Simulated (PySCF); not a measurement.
**USVWN5/STO-6G run of CaCl (calcium monochloride)**

Aim: the energy change on altering one bond length of CaCl (calcium monochloride) at USVWN5/STO-6G, from 2 runs. Input form: a Python script.

The results are computed with PySCF 2.14.0.

14 further runs of the same task are left out: 14 set aside as unsound or not needed.

### 1 The system as given

CaCl has 2 atoms, charge 0, and is taken as a doublet. As SMILES, `[Cl][Ca]`. Geometry: a GFN2-xTB relaxation, a rough one for these elements and not checked as a minimum.

Bond lengths: Cl1–Ca2 2.364 Å.

### 2 A single-point energy at USVWN5/STO-6G

Input file calc.py:

```python
from pyscf import gto, dft

molecule = gto.M(
    atom=[
    ('Cl', (0.000000, 0.000000, 0.000000)),
    ('Ca', (0.000000, 0.000000, 2.364380)),
],
    spin=1,
    max_memory=1860,
    verbose=3,
    basis='sto-6g',
)

mf = dft.UKS(molecule)
mf.xc = 'svwn'
mf.conv_tol = 1e-10
mf.grids.level = 5
mf.kernel()
if not mf.converged:
    mf = mf.newton().run(mf.mo_coeff, mf.mo_occ)

etot = mf.e_tot
print('Final energy', etot)
```

On the command line:

```bash
$ OMP_NUM_THREADS=1 python calc.py
```

The program printed:

```text
converged SCF energy = -1130.52304764588  <S^2> = 0.7512902  2S+1 = 2.0012898
Final energy -1130.5230476458785
```

Run time: 1.7 s. Hardware: 1 thread of Arm Neoverse V2, shared host; peak memory 0.14 GiB.

### 3 The distorted shape

Input file job.py:

```python
from pyscf import gto, dft

molecule = gto.M(
    atom='''
Cl       0.000000       0.000000      -1.182220
Ca       0.000000       0.000000       2.364380
''',
    verbose=3,
    max_memory=1860,
    basis='sto-6g',
    spin=1,
)

myscf = dft.UKS(molecule)
myscf.xc = 'svwn'
myscf.conv_tol = 1e-10
myscf.grids.level = 5
myscf.kernel()
if not myscf.converged:
    myscf = myscf.newton().run(myscf.mo_coeff, myscf.mo_occ)

e_tot = myscf.e_tot
print('E(%s) = %.9f' % ('SVWN5', e_tot))
```

On the command line:

```bash
$ OMP_NUM_THREADS=1 python job.py
```

The program printed:

```text
WARN: HOMO -0.0472362152530557 >= LUMO -0.0472362152530521

WARN: HOMO -0.0552779893297128 >= LUMO -0.0543014914649067

WARN: HOMO -0.0922116239564239 >= LUMO -0.0919724275483674

converged SCF energy = -1130.46968128689  <S^2> = 0.75293964  2S+1 = 2.0029375
E(SVWN5) = -1130.469681287
```

Wall time 2.3 s (1 thread of Arm Neoverse V2, shared host); peak memory 0.14 GiB.

### 4 Summary of results

Level: USVWN5/STO-6G.

| quantity | value |
| --- | --- |
| first shape: total energy | -1130.52305 Eh |
| first shape: dipole moment | 3.71 D |
| first shape: HOMO energy (highest over α and β) | -2.45 eV |
| first shape: LUMO energy (lowest over α and β) | -1.53 eV |
| first shape: ⟨S²⟩ | 0.751 |
| distorted shape: total energy | -1130.46968 Eh |
| distorted shape: dipole moment | 6.47 D |
| distorted shape: HOMO energy (highest over α and β) | -2.54 eV |
| distorted shape: LUMO energy (lowest over α and β) | -2.48 eV |
| distorted shape: ⟨S²⟩ | 0.753 |
| energy change with the Cl1–Ca2 bond stretched from 2.364 to 3.547 Å | 1.452 eV |

**Reading.** With the Cl1–Ca2 bond stretched from 2.364 to 3.547 Å the energy rises by 1.45 eV (140 kJ/mol). The first shape isn't relaxed at this level, so the change isn't measured from a minimum. The minimal basis adds a large error of its own.
